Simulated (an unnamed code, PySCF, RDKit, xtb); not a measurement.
**CHCuSi: from the formula to a structure**

Only the formula CHCuSi is given. Aim: find the structure of lowest free energy at 298.15 K, then its properties.

Plan: many cheap relaxations first (GFN2-xTB), then density-functional screening, relaxation at r2SCAN-D4/def2-SVP, vibrations and a final energy. The numbers are computed, not measured.

3 further runs of the same task are left out: 3 set aside as unsound or not needed.

**1. Drawing up candidates**

All bonding patterns within simple valence rules are listed by program: one Lewis structure each, at most two rings and one unusual centre or charged pair. O–O, O–halogen and N–halogen bonds and N–N–N chains are not drawn. That gives 7 candidates.

```csv
label,SMILES,spin
c099,[SiH]#[C][Cu],singlet
c363,[CH]1=[Si+][Cu-]1,singlet
c463,[Si]=[CH][Cu],singlet
c476,[Si]=[CH][Cu],triplet
c612,C#[Si][Cu],singlet
c857,[C+]#[SiH-][Cu],singlet
c924,[C+]1=[SiH][Cu-]1,singlet
```

Candidates are built by distance geometry, with a force field where one applies, in up to four conformers (letters a to d). 6 starts with atoms placed at random are added, to find patterns that the rules miss.

**2. Cheap relaxation of all starts**

All 13 starts are relaxed the same way. One of them, c924a (enumerated, embedded by distance geometry and UFF), in full:

Contents of start.xyz:

```xyz
4
c924a
C      0.336045     0.688887     1.313472
Cu     1.278227    -0.898007     1.151087
Si    -1.106104    -0.101362     1.285414
H     -2.590258    -0.147330     1.354615
```

Launch:

```bash
xtb start.xyz --gfn 2 --opt
```

Standard output, shortened:

```text
* xtb version 6.7.1
[...]
          :  # basis functions                  25          :
[...]
          :  # electrons                        20          :
[...]
          :  Hamiltonian                  GFN2-xTB          :
[...]
          :  net charge                          0          :
          :  unpaired electrons                  0          :
[...]
   *** convergence criteria satisfied after 14 iterations ***
[...]
   *** GEOMETRY OPTIMIZATION CONVERGED AFTER 19 ITERATIONS ***
[...]
   *** convergence criteria satisfied after 3 iterations ***
[...]
         ::                     SUMMARY                     ::
         :::::::::::::::::::::::::::::::::::::::::::::::::::::
         :: total energy              -8.085279272730 Eh    ::
         :: gradient norm              0.000297646895 Eh/a0 ::
         :: HOMO-LUMO gap              2.675908016741 eV    ::
         ::.................................................::
         :: SCC energy                -8.153958999963 Eh    ::
         :: -> isotropic ES            0.013803402117 Eh    ::
         :: -> anisotropic ES          0.010016332931 Eh    ::
         :: -> anisotropic XC         -0.029102714680 Eh    ::
         :: -> dispersion             -0.002281582554 Eh    ::
         :: repulsion energy           0.068679727233 Eh    ::
         :: add. restraining           0.000000000000 Eh    ::
         :: total charge              -0.000000000000 e     ::
         :::::::::::::::::::::::::::::::::::::::::::::::::::::
[...]
        10        2.0000           -0.2696802              -7.3384 (HOMO)
        11                         -0.1713424              -4.6625 (LUMO)
[...]
     #   Z          covCN         q      C6AA      α(0)
     1   6          1.755    -0.323    41.426    10.409
     2  29          0.871     0.175   148.100    27.815
     3  14          1.813     0.204   193.674    29.575
     4   1          0.921    -0.056     4.247     3.223
[...]
     #   Z sym  total        # sym  WBO       # sym  WBO       # sym  WBO
 ---------------------------------------------------------------------------
     1   6      3.768 --     3      2.727     2      0.951
     2  29      1.135 --     1      0.951     3      0.180
     3  14      3.811 --     1      2.727     4      0.903     2      0.180
     4   1      0.997 --     3      0.903
 ---------------------------------------------------------------------------
[...]
molecular dipole:
                 x           y           z       tot (Debye)
 q only:        0.235      -0.374      -0.038
   full:       -0.266      -0.958      -0.067       2.532
molecular quadrupole (traceless):
[...]
          | TOTAL ENERGY               -8.085279272730 Eh   |
          | GRADIENT NORM               0.000297646895 Eh/α |
          | HOMO-LUMO GAP               2.675908016741 eV   |
           -------------------------------------------------
[...]
```

**3. The minima found**

12 of the 13 relaxations converged; 6 ended on a minimum already found. 6 distinct structures remain:

```csv
label,start,SMILES after,spin,energy (kcal/mol),note
c612a,drawn,C#[Si][Cu],singlet,0.0,
c515,random and drawn,[Si]=[CH][Cu],singlet,9.1,
c811,random and drawn,[CH]1[Si][Cu]1 ‡,singlet,12.9,
c924a,drawn,[SiH]#[C][Cu],singlet,24.3,bonds changed
c099a,drawn,[SiH]#[C][Cu],singlet,24.8,
c476a,drawn,[Si]=[CH][Cu],triplet,61.5,
```

‡ marks the bonded skeleton alone, with all bonds drawn single: no Lewis structure was assigned that passes a check against the bond lengths.

GFN2-xTB has no spin polarisation, so it can't rank spin states and is rough for open shells.

**4. Screening with a density functional**

A choice of the minima (the low ones first, few conformers of a pattern, up to a cap) and the lowest that fell apart get a single point at r2SCAN-D4/def2-SVP on the tight-binding geometry, and one at HF/STO-3G for comparison. The lowest singlets are also tried as triplets at the same geometry (label ending in t). The first, c612a:

Contents of input.yaml:

```yaml
crystal:
  periodic: [false, false, false]
  atoms:
    - {symbol: C, position_ang: [-1.407491, 0.046552, 0.461942]}
    - {symbol: Cu, position_ang: [1.534098, 0.248961, 2.989367]}
    - {symbol: Si, position_ang: [-0.148093, -0.046141, 1.589308]}
    - {symbol: H, position_ang: [-2.087112, -0.677542, 0.051397]}
basis:
  gaussian: {orbitals: def2-SVP}
total_charge: 0
hamiltonian: {xc: r2scan, dispersion: d4}
scf: {lower_state_search: "off"}
```

Launch:

```bash
dft run input.yaml --threads 1 --pin off --max-ram 2610MiB --events-out events.jsonl --progress --plain --runs-dir runs
```

Standard output, shortened:

```text
Warning: RAYON_NUM_THREADS=1 ignored (pool sized by the plan → 1); use --threads N
Functional definition: r2SCAN
  name "r2SCAN"
[...]
796 factors; their error is unknown
[...]
mean field -53556.35606389 eV, -1968.1597835460 hartree, gradient 6.6e-6 eV, S^2 0.000000; 0 other end points of the search recorded, 0 dependent functions left out
reference -53556.35608033 eV, -1968.1597841503 hartree; 25, 25 occupied and 43, 43 virtual orbitals, 796 factors
Total energy: -53556.37482727 eV, -1968.1604730875 hartree
Checks for a lower state left out: stability, starts, cluster_reference, orbital_swaps, neighbouring_geometries, increment
```

Run time: 2 s. Hardware: 1 thread of Arm Neoverse V2, shared host.

Relative energies in kcal/mol, each column from its lowest structure that stays in one piece:

```csv
label,SMILES,spin,GFN2-xTB,HF/STO-3G,r2SCAN-D4/def2-SVP
c811,[CH]1[Si][Cu]1 ‡,singlet,12.9,7.5,0.0
c515,[Si]=[CH][Cu],singlet,9.1,0.0,15.4
c612a,C#[Si][Cu],singlet,0.0,80.7,35.9
c811t,[CH]1[Si][Cu]1 ‡,triplet,–,–,42.4
c515t,[Si]=[CH][Cu],triplet,–,–,45.2
c099a,[SiH]#[C][Cu],singlet,24.8,68.4,58.7
c924a,[SiH]#[C][Cu],singlet,24.3,68.4,58.8
c612at,C#[Si][Cu],triplet,–,–,67.4
```

‡ marks the bonded skeleton alone, with all bonds drawn single: no Lewis structure was assigned that passes a check against the bond lengths.

**5. Relaxing the best candidates**

3 candidates are relaxed at r2SCAN-D4/def2-SVP (chosen among the lowest in one piece). The first, c811:

Contents of input.yaml:

```yaml
crystal:
  periodic: [false, false, false]
  atoms:
    - {symbol: C, position_ang: [0.633735, -0.410894, -0.048890]}
    - {symbol: Cu, position_ang: [-0.970455, -1.503244, -0.022414]}
    - {symbol: Si, position_ang: [-0.387555, 0.536336, 0.971106]}
    - {symbol: H, position_ang: [1.583276, -0.538688, -0.533912]}
basis:
  gaussian: {orbitals: def2-SVP}
total_charge: 0
scf: {lower_state_search: off}
relax: {f_tol: 0.003}
hamiltonian: {xc: r2scan, dispersion: d4}
```

Launch:

```bash
dft run input.yaml --threads 1 --pin off --max-ram 2610MiB --events-out events.jsonl --progress --plain --runs-dir runs
```

Standard output, shortened:

```text
Warning: RAYON_NUM_THREADS=1 ignored (pool sized by the plan → 1); use --threads N
[...]
Functional definition: r2SCAN
  name "r2SCAN"
[...]
796 factors; their error is unknown
[...]
mean field -53557.91268310 eV, -1968.2169882468 hartree, gradient 1.7e-6 eV, S^2 0.000000; 0 other end points of the search recorded, 0 dependent functions left out
[...]
reference -53557.91269960 eV, -1968.2169888531 hartree; 25, 25 occupied and 43, 43 virtual orbitals, 796 factors
relax step   1: F+E_penalty+E_count = -53557.93256761 eV  Δ(F+E_penalty+E_count) = +0.000e0 eV  max|allowed force component| = 1.349e0 eV/Å  Δτ_max = 0.0000 Å  (19 SCF iters, accepted)
[...]
relax step   5: F+E_penalty+E_count = -53558.02109154 eV  Δ(F+E_penalty+E_count) = -3.762e-3 eV  max|allowed force component| = 1.105e-2 eV/Å  Δτ_max = 0.0162 Å  (24 SCF iters, accepted)
[...]
relax step   6: F+E_penalty+E_count = -53558.02110217 eV  Δ(F+E_penalty+E_count) = -1.064e-5 eV  max|allowed force component| = 2.098e-3 eV/Å  Δτ_max = 0.0011 Å  (15 SCF iters, accepted)
Total energy: -53558.02111944 eV, -1968.2209732088 hartree
Atom 0 at     0.633765    -0.341689    -0.005151 Å, force    -0.000829     0.000487     0.000649 eV/Å
Atom 1 at    -0.879501    -1.487091    -0.052217 Å, force     0.000375     0.000824     0.000342 eV/Å
Atom 2 at    -0.422311     0.547717     0.992388 Å, force     0.001888    -0.002098    -0.002092 eV/Å
Atom 3 at     1.527049    -0.635426    -0.569131 Å, force    -0.001434     0.000787     0.001101 eV/Å
Dipole moment:    -0.291511    -0.661998    -0.278355 e Å
Checks for a lower state left out: stability, starts, cluster_reference, orbital_swaps, neighbouring_geometries, increment
```

Wall time 14 s (1 thread of Arm Neoverse V2, shared host).

Energy change by step (eV): 0.0000, -0.0496, -0.0848, -0.0846, -0.0885, -0.0885.

After the run. Bond lengths: C1–Cu2 1.898 Å, C1–Si3 1.703 Å, Cu2–Si3 2.333 Å, C1–H4 1.096 Å. Angles: C1–Cu2–Si3 46.1°, Cu2–C1–Si3 80.5°, C1–Si3–Cu2 53.4°, Cu2–C1–H4 118.4°, Si3–C1–H4 161.1°.

**6. After refinement**

```csv
label,spin,r2SCAN-D4/def2-SVP (kcal/mol),"r2SCAN-D4/def2-SVP, relaxed (kcal/mol)",time,note
c811,singlet,0.0,0.0,14 s,
c515,singlet,15.4,0.0,20 s,same minimum as c811
c612a,singlet,35.9,0.0,41 s,same minimum as c811
```

c811: Bond lengths: C1–Cu2 1.898 Å, C1–Si3 1.703 Å, Cu2–Si3 2.333 Å, C1–H4 1.096 Å. Angles: C1–Cu2–Si3 46.1°, Cu2–C1–Si3 80.5°, C1–Si3–Cu2 53.4°, Cu2–C1–H4 118.4°, Si3–C1–H4 161.1°.

c515: Bond lengths: C1–Cu2 1.898 Å, C1–Si3 1.703 Å, Cu2–Si3 2.332 Å, C1–H4 1.096 Å. Angles: C1–Cu2–Si3 46.1°, Cu2–C1–Si3 80.5°, C1–Si3–Cu2 53.4°, Cu2–C1–H4 118.4°, Si3–C1–H4 161.1°.

c612a: Bond lengths: C1–Cu2 1.898 Å, C1–Si3 1.703 Å, Cu2–Si3 2.332 Å, C1–H4 1.096 Å. Angles: C1–Cu2–Si3 46.1°, Cu2–C1–Si3 80.5°, C1–Si3–Cu2 53.4°, Cu2–C1–H4 118.4°, Si3–C1–H4 161.1°.

**7. Harmonic analysis of the finalists**

The lowest few in one piece go on as finalists. Harmonic vibrations at r2SCAN-D4/def2-SVP test each finalist and give the zero-point energy and the thermal terms. The first, c811:

Contents of input.yaml:

```yaml
crystal:
  periodic: [false, false, false]
  atoms:
    - {symbol: C, position_ang: [0.633765, -0.341689, -0.005151]}
    - {symbol: Cu, position_ang: [-0.879501, -1.487091, -0.052217]}
    - {symbol: Si, position_ang: [-0.422311, 0.547717, 0.992388]}
    - {symbol: H, position_ang: [1.527049, -0.635426, -0.569131]}
basis:
  gaussian: {orbitals: def2-SVP}
hamiltonian: {xc: {name: r2SCAN}, dispersion: d4}
scf: {lower_state_search: "off"}
phonons: {}
```

Launch:

```bash
dft run input.yaml --threads 1 --pin off --max-ram 2610MiB --events-out events.jsonl --progress --plain --runs-dir runs
```

Standard output, shortened:

```text
Warning: RAYON_NUM_THREADS=1 ignored (pool sized by the plan → 1); use --threads N
Functional definition: r2SCAN
  name "r2SCAN"
[...]
796 factors; their error is unknown
[...]
mean field -53558.00118307 eV, -1968.2202405607 hartree, gradient 1.2e-6 eV, S^2 0.000000; 0 other end points of the search recorded, 0 dependent functions left out
[...]
reference -53558.00120034 eV, -1968.2202411952 hartree; 25, 25 occupied and 43, 43 virtual orbitals, 796 factors
[...]
796 factors; their error is unknown
mean field -53558.00108470 eV, -1968.2202369458 hartree, gradient 2.3e-6 eV, S^2 0.000000; 0 other end points of the search recorded, 0 dependent functions left out
[...]
reference -53558.00110197 eV, -1968.2202375805 hartree; 25, 25 occupied and 43, 43 virtual orbitals, 796 factors
[...]
796 factors; their error is unknown
[...]
796 factors; their error is unknown
[...]
mean field -53558.00114299 eV, -1968.2202390878 hartree, gradient 2.2e-6 eV, S^2 0.000000; 0 other end points of the search recorded, 0 dependent functions left out
[...]
reference -53558.00116026 eV, -1968.2202397225 hartree; 25, 25 occupied and 43, 43 virtual orbitals, 796 factors
Total energy: -53558.02112513 eV, -1968.2209734180 hartree
Atom 0 at     0.633765    -0.341689    -0.005151 Å, force    -0.000478     0.000416     0.000460 eV/Å
Atom 1 at    -0.879501    -1.487091    -0.052217 Å, force     0.000340     0.001062     0.000501 eV/Å
Atom 2 at    -0.422311     0.547717     0.992388 Å, force     0.001581    -0.002240    -0.002048 eV/Å
Atom 3 at     1.527049    -0.635426    -0.569131 Å, force    -0.001443     0.000762     0.001087 eV/Å
Dipole moment:    -0.291510    -0.662002    -0.278357 e Å
Vibrations: 242.86 486.42 600.53 767.52 1022.31 3195.91 cm⁻¹, zero-point energy 0.391514 eV
Checks for a lower state left out: stability, starts, cluster_reference, orbital_swaps, neighbouring_geometries, increment
```

Wall time 33 s (1 thread of Arm Neoverse V2, shared host).

**8. Thermal terms of the finalists**

At 298.15 K and 1 atm, ideal gas, rigid rotor and harmonic oscillator:

```csv
label,SMILES,spin,point group,lowest mode (cm⁻¹),zero-point (kcal/mol),G − E (kcal/mol)
c811,[CH]1[Si][Cu]1 ‡,singlet,Cs,243,9.0,-8.1
```

‡ marks the bonded skeleton alone, with all bonds drawn single: no Lewis structure was assigned that passes a check against the bond lengths.

**9. Last filter: a higher level**

Each finalist gets a single point at CCSD(T)/def2-TZVPP.

c811, CCSD(T)/def2-TZVPP:

input.yaml: that of step 7 with these lines changed.

```diff
@@ -8,5 +8,6 @@
 basis:
-  gaussian: {orbitals: def2-SVP}
-hamiltonian: {xc: {name: r2SCAN}, dispersion: d4}
-scf: {lower_state_search: "off"}
-phonons: {}
+  gaussian:
+    orbitals: def2-TZVPP
+correlation:
+  method: ccsd_t
+  frozen_orbitals: {Cu: 5, H: 0, C: 1, Si: 5}
```

Launch:

```bash
dft run input.yaml --threads 1 --pin off --max-ram 2610MiB --events-out events.jsonl --progress --plain --runs-dir runs
```

Standard output, shortened:

```text
Warning: RAYON_NUM_THREADS=1 ignored (pool sized by the plan → 1); use --threads N
Functional definition: HF
  name "HF"
[...]
974 factors; integrals over basis functions are off by at most 1.2e-3 eV
[...]
mean field -53504.04042992 eV, -1966.2372194582 hartree, gradient 2.0e-6 eV, S^2 0.000000; 2 other end points of the search recorded, 0 dependent functions left out; unrestricted orbitals would lower it
[...]
11 core orbitals not correlated, not the lowest: weight in the atoms' cores, before any rotation towards them, 1.000 or more for the frozen orbitals, at most 0.000 for the correlated occupied ones
reference -53504.04042992 eV, -1966.2372194582 hartree; 14, 14 occupied and 126, 126 virtual orbitals, 974 factors
second order -31.37259502 eV of doubles, -0.00000000 eV of singles
cycle   1  -25.90871340 eV  change     5.5e0 eV  update   2.6e-1
[...]
cycle  18  -28.23133686 eV  change    1.9e-5 eV  update   7.0e-6
perturbative correction -1.27520387 eV, -0.0468628778 hartree
Total energy: -53533.54697065 eV, -1967.3215648299 hartree
```

It took 33 s on 1 thread of Arm Neoverse V2, shared host; peak memory 0.76 GiB.

For c811 the log finds that unrestricted Hartree-Fock orbitals lie lower, a sign to watch the closed-shell reference there.

**10. The ranking**

Energies in kcal/mol from c811; G adds the thermal terms to the CCSD(T)/def2-TZVPP energy. The columns left of the relaxed level are at the tight-binding geometries.

```csv
label,SMILES,spin,GFN2-xTB,HF/STO-3G,r2SCAN-D4/def2-SVP,"r2SCAN-D4/def2-SVP, relaxed",HF/def2-TZVPP,MP2/def2-TZVPP,CCSD(T)/def2-TZVPP,G,share at equilibrium,T1
c811,[CH]1[Si][Cu]1 ‡,singlet,0.0,0.0,0.0,0.0,0.0,0.0,0.0,0.0,100.0 %,0.025
```

‡ marks the bonded skeleton alone, with all bonds drawn single: no Lewis structure was assigned that passes a check against the bond lengths.

Lowest found: c811, `[CH]1[Si][Cu]1` ‡, a singlet of point group Cs. Bond lengths: C1–Cu2 1.898 Å, C1–Si3 1.703 Å, Cu2–Si3 2.333 Å, C1–H4 1.096 Å. Angles: C1–Cu2–Si3 46.1°, Cu2–C1–Si3 80.5°, C1–Si3–Cu2 53.4°, Cu2–C1–H4 118.4°, Si3–C1–H4 161.1°.

```xyz
4

C     0.6338   -0.3417   -0.0052
Cu   -0.8795   -1.4871   -0.0522
Si   -0.4223    0.5477    0.9924
H     1.5270   -0.6354   -0.5691
```

‡ marks the bonded skeleton alone, with all bonds drawn single: no Lewis structure was assigned that passes a check against the bond lengths.

**11. Density, orbitals and dipole (PBE0/def2-TZVPD)**

input.yaml: that of step 9 with these lines changed.

```diff
@@ -8,6 +8,4 @@
 basis:
-  gaussian:
-    orbitals: def2-TZVPP
-correlation:
-  method: ccsd_t
-  frozen_orbitals: {Cu: 5, H: 0, C: 1, Si: 5}
+  gaussian: {orbitals: def2-TZVPD}
+hamiltonian: {xc: {name: PBE0}}
+output: {forces: true, orbitals: {seedname: orbitals}}
```

Launch:

```bash
dft run input.yaml --threads 1 --pin off --max-ram 2610MiB --events-out events.jsonl --progress --plain --runs-dir runs
```

Standard output, shortened:

```text
Warning: RAYON_NUM_THREADS=1 ignored (pool sized by the plan → 1); use --threads N
Functional definition: PBE0
  name "PBE0"
[...]
1069 factors; their error is unknown
[...]
mean field -53558.92429347 eV, -1968.2541642424 hartree, gradient 1.2e-5 eV, S^2 0.000000; 0 other end points of the search recorded, 0 dependent functions left out
[...]
reference -53558.92432572 eV, -1968.2541654274 hartree; 25, 25 occupied and 112, 112 virtual orbitals, 1069 factors
Total energy: -53558.92432572 eV, -1968.2541654274 hartree
Atom 0 at     0.633765    -0.341689    -0.005151 Å, force     0.144105     0.514458     0.251825 eV/Å
Atom 1 at    -0.879501    -1.487091    -0.052217 Å, force    -0.267365    -0.425337    -0.144357 eV/Å
Atom 2 at    -0.422311     0.547717     0.992388 Å, force     0.508326    -0.157702    -0.315168 eV/Å
Atom 3 at     1.527049    -0.635426    -0.569131 Å, force    -0.385066     0.068580     0.207700 eV/Å
Dipole moment:    -0.291870    -0.527921    -0.196394 e Å
```

Run time: 5.1 s. Hardware: 1 thread of Arm Neoverse V2, shared host.

**12. Frequencies after a tight-binding relaxation (GFN2-xTB)**

Contents of start.xyz:

```xyz
4
c811
C      0.633765    -0.341689    -0.005151
Cu    -0.879501    -1.487091    -0.052217
Si    -0.422311     0.547717     0.992388
H      1.527049    -0.635426    -0.569131
```

Launch:

```bash
xtb start.xyz --gfn 2 --ohess tight
```

Standard output, shortened:

```text
* xtb version 6.7.1
[...]
          :  # basis functions                  25          :
[...]
          :  # electrons                        20          :
[...]
          :  Hamiltonian                  GFN2-xTB          :
[...]
          :  net charge                          0          :
          :  unpaired electrons                  0          :
[...]
   *** convergence criteria satisfied after 14 iterations ***
[...]
   *** GEOMETRY OPTIMIZATION CONVERGED AFTER 9 ITERATIONS ***
[...]
   *** convergence criteria satisfied after 3 iterations ***
[...]
         ::                     SUMMARY                     ::
         :::::::::::::::::::::::::::::::::::::::::::::::::::::
         :: total energy              -8.103357541855 Eh    ::
         :: gradient norm              0.000059677059 Eh/a0 ::
         :: HOMO-LUMO gap              2.236735363515 eV    ::
         ::.................................................::
         :: SCC energy                -8.170083834391 Eh    ::
         :: -> isotropic ES            0.014908557944 Eh    ::
         :: -> anisotropic ES          0.007193771271 Eh    ::
         :: -> anisotropic XC         -0.014702516612 Eh    ::
         :: -> dispersion             -0.002328562612 Eh    ::
         :: repulsion energy           0.066726292536 Eh    ::
         :: add. restraining           0.000000000000 Eh    ::
         :: total charge               0.000000000000 e     ::
         :::::::::::::::::::::::::::::::::::::::::::::::::::::
[...]
        10        2.0000           -0.2711227              -7.3776 (HOMO)
        11                         -0.1889241              -5.1409 (LUMO)
[...]
     #   Z          covCN         q      C6AA      α(0)
     1   6          2.672    -0.334    37.463    10.015
     2  29          1.776     0.173   146.578    27.568
     3  14          1.804     0.156   196.119    29.761
     4   1          0.926     0.005     2.977     2.698
[...]
molecular dipole:
                 x           y           z       tot (Debye)
 q only:       -0.818      -0.078       0.305
   full:       -1.323      -0.375       0.341       3.601
molecular quadrupole (traceless):
[...]
          | TOTAL ENERGY               -8.103357541846 Eh   |
          | TOTAL ENTHALPY             -8.084677388643 Eh   |
          | TOTAL FREE ENERGY          -8.117658297820 Eh   |
          | GRADIENT NORM               0.000059547783 Eh/α |
[...]
```

(Part 1 of 2 ends here.)
